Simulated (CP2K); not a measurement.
# PM3 run of GaSiH4F (SMILES [F][GaH][SiH3])

What is the vertical ionisation energy of GaSiH4F at PM3? 

The calculation is run with CP2K 2026.2.

### 1 The structure to begin with

The species is GaSiH4F (7 atoms), meant as a singlet with charge 0. As SMILES, `[F][GaH][SiH3]`. The coordinates come from a PBE0-D4/def2-TZVP relaxation.

Bond lengths: F1–Ga2 1.766 Å, Ga2–Si3 2.406 Å, Ga2–H4 1.565 Å, Si3–H5 1.487 Å, Si3–H6 1.487 Å, Si3–H7 1.487 Å. Angles: F1–Ga2–Si3 112.7°, F1–Ga2–H4 112.3°, Si3–Ga2–H4 135.0°, Ga2–Si3–H5 109.4°, Ga2–Si3–H6 111.2°, Ga2–Si3–H7 109.6°, H5–Si3–H6 108.8°, H5–Si3–H7 108.9°, H6–Si3–H7 108.9°.

### 2 A single-point energy at PM3

The input, molecule.inp:

```
&global
  project_name molecule
  run_type ENERGY
  print_level MEDIUM
&end global

&force_eval
  method QS
  &dft
    &qs
      method PM3
      eps_default 1.0E-10
      &se
        &coulomb
          cutoff [angstrom] 50
          rc_range [angstrom] 0
        &end coulomb
        &exchange
          cutoff [angstrom] 50
          rc_range [angstrom] 0
        &end exchange
      &end se
    &end qs
    &poisson
      periodic NONE
      poisson_solver ANALYTIC
    &end poisson
    &scf
      scf_guess ATOMIC
      eps_scf 1.0E-07
      max_scf 100
      &diagonalization
        algorithm STANDARD
      &end diagonalization
      &mixing
        method DIRECT_P_MIXING
        alpha 0.4
      &end mixing
    &end scf
    &print
      &moments
        periodic F
        reference COM
        max_moment 1
      &end moments
      &mo ON
        energies T
        occupation_numbers T
        ndigits 6
        &each
          qs_scf 0
        &end each
        add_last NUMERIC
      &end mo
      &hirshfeld OFF
      &end hirshfeld
    &end print
  &end dft
  &subsys
    &cell
      abc 10.4 12.1 12.4
      periodic NONE
    &end cell
    &coord
      F      0.231600    -2.152100     1.342200
      Ga     0.019100    -0.400000     1.279300
      Si    -0.029700     0.450800    -0.970800
      H     -0.096900     0.235400     2.704700
      H     -1.196100    -0.125700    -1.691600
      H     -0.144400     1.933400    -0.983000
      H      1.216400     0.058100    -1.680800
    &end coord
    &topology
      &center_coordinates
      &end center_coordinates
    &end topology
  &end subsys
&end force_eval
```

Command:

```bash
OMP_NUM_THREADS=1 cp2k.psmp -i molecule.inp > molecule.out 2>&1
```

The log of the run:

```text
CP2K| version string:                                       CP2K version 2026.2
[...]
 GLOBAL| Method name                                                        CP2K
[...]
 GLOBAL| Run type                                                         ENERGY
[...]
                             - Atoms:                                          7
[...]
                             - Spherical basis functions:                     16
[...]
 Number of electrons:                                                         18
[...]
     1 P_Mix/Diag. 0.40E+00    0.0     0.77375663       -20.8128032538 -2.08E+01
[...]
    27 DIIS/Diag.  0.58E-07    0.0     0.00000007       -23.2556766272 -3.55E-15
  *** SCF run converged in    27 steps ***
  Core-core repulsion energy [eV]:                            559.30804046294065
  Core Hamiltonian energy [eV]:                             -1041.15585803351746
  Two-electron integral energy [eV]:                         -301.94265195470683
  Electronic energy [eV]:                                   -1192.12718401087091
  Total energy [eV]:                                         -632.81914354793003
  Atomic reference energy [eV]:                               632.31951246313997
  Heat of formation [kcal/mol]:                               -11.52176744197393
[...]
 SE_DIPOLE| Moment [Debye]          0.37707130      -3.39999267       1.90535960
 SE_DIPOLE| Derivative [a.u.]       0.00000000       0.00000000       0.00000000
 ENERGY| Total FORCE_EVAL ( QS ) energy [hartree]            -23.255676627245805
[...]
```

Wall time 1.6 s (1 thread of Intel Xeon at 2.50GHz (Skylake/Cascade Lake), shared host); peak memory 0.18 GiB.

### 3 The doublet cation, same level

The input, calc.inp:

```
&FORCE_EVAL
 METHOD QUICKSTEP
 &DFT
  CHARGE 1
  MULTIPLICITY 2
  UKS T
  &QS
   METHOD PM3
   EPS_DEFAULT 1.0E-10
   &SE
    &COULOMB
     CUTOFF [angstrom] 50
     RC_RANGE [angstrom] 0
    &END COULOMB
    &EXCHANGE
     CUTOFF [angstrom] 50
     RC_RANGE [angstrom] 0
    &END EXCHANGE
   &END SE
  &END QS
  &POISSON
   PERIODIC NONE
   POISSON_SOLVER ANALYTIC
  &END POISSON
  &SCF
   SCF_GUESS ATOMIC
   EPS_SCF 1.0E-07
   MAX_SCF 100
   &DIAGONALIZATION
    ALGORITHM STANDARD
   &END DIAGONALIZATION
   &MIXING
    METHOD DIRECT_P_MIXING
    ALPHA 0.4
   &END MIXING
  &END SCF
  &PRINT
   &MOMENTS
    PERIODIC F
    REFERENCE COM
    MAX_MOMENT 1
   &END MOMENTS
   &MO ON
    ENERGIES T
    OCCUPATION_NUMBERS T
    NDIGITS 6
    &EACH
     QS_SCF 0
    &END EACH
    ADD_LAST NUMERIC
   &END MO
   &HIRSHFELD OFF
   &END HIRSHFELD
  &END PRINT
 &END DFT
 &SUBSYS
  &CELL
   ABC 10.4 12.1 12.4
   PERIODIC NONE
  &END CELL
  &COORD
   F      0.231600    -2.152100     1.342200
   Ga     0.019100    -0.400000     1.279300
   Si    -0.029700     0.450800    -0.970800
   H     -0.096900     0.235400     2.704700
   H     -1.196100    -0.125700    -1.691600
   H     -0.144400     1.933400    -0.983000
   H      1.216400     0.058100    -1.680800
  &END COORD
  &TOPOLOGY
   &CENTER_COORDINATES
   &END CENTER_COORDINATES
  &END TOPOLOGY
 &END SUBSYS
&END FORCE_EVAL

&GLOBAL
 PROJECT calc
 RUN_TYPE ENERGY
 PRINT_LEVEL MEDIUM
&END GLOBAL
```

Command:

```bash
OMP_NUM_THREADS=1 cp2k.psmp calc.inp > calc.out
```

The log of the run:

```text
CP2K| version string:                                       CP2K version 2026.2
[...]
 GLOBAL| Method name                                                        CP2K
[...]
 GLOBAL| Run type                                                         ENERGY
[...]
                             - Atoms:                                          7
[...]
                             - Spherical basis functions:                     16
[...]
 Number of electrons:                                                          9
[...]
     1 P_Mix/Diag. 0.40E+00    0.0     0.40108148       -20.3750216797 -2.04E+01
[...]
    34 DIIS/Diag.  0.82E-07    0.0     0.00000008       -22.9265440338 -1.31E-13
  *** SCF run converged in    34 steps ***
  Core-core repulsion energy [eV]:                            559.30804046294065
  Core Hamiltonian energy [eV]:                             -1019.89198728184613
  Two-electron integral energy [eV]:                         -326.55808677942548
  Electronic energy [eV]:                                   -1183.17103067155881
  Total energy [eV]:                                         -623.86299020861827
  Atomic reference energy [eV]:                               632.31951246313997
  Heat of formation [kcal/mol]:                               195.01205139268438
[...]
 SE_DIPOLE| Moment [Debye]          0.61326597      -5.77167530       3.84203865
 SE_DIPOLE| Derivative [a.u.]       0.00000000       0.00000000       0.00000000
 ENERGY| Total FORCE_EVAL ( QS ) energy [hartree]            -22.926544033823735
[...]
```

It took 1.9 s on 1 thread of Intel Xeon at 2.50GHz (Skylake/Cascade Lake), shared host; peak memory 0.18 GiB.

### 4 What came out

Level: PM3.

| quantity | value |
| --- | --- |
| singlet GaSiH4F: total energy | -23.25568 Eh |
| singlet GaSiH4F: dipole moment | 3.92 D |
| singlet GaSiH4F: HOMO energy | -9.47 eV |
| singlet GaSiH4F: heat of formation | -11.5 kcal/mol |
| doublet cation: total energy | -22.92654 Eh |
| doublet cation: HOMO energy (highest over α and β) | -15.52 eV |
| doublet cation: heat of formation | 195.0 kcal/mol |
| vertical ionisation energy (to the doublet cation) | 8.956 eV |

The vertical ionisation energy comes to 8.96 eV (207 kcal/mol). Mulliken charges (singlet GaSiH4F) run from -0.44 on F1 to +0.50 on Si3. Mulliken charges (doublet cation) run from -0.45 on F1 to +1.07 on Si3.
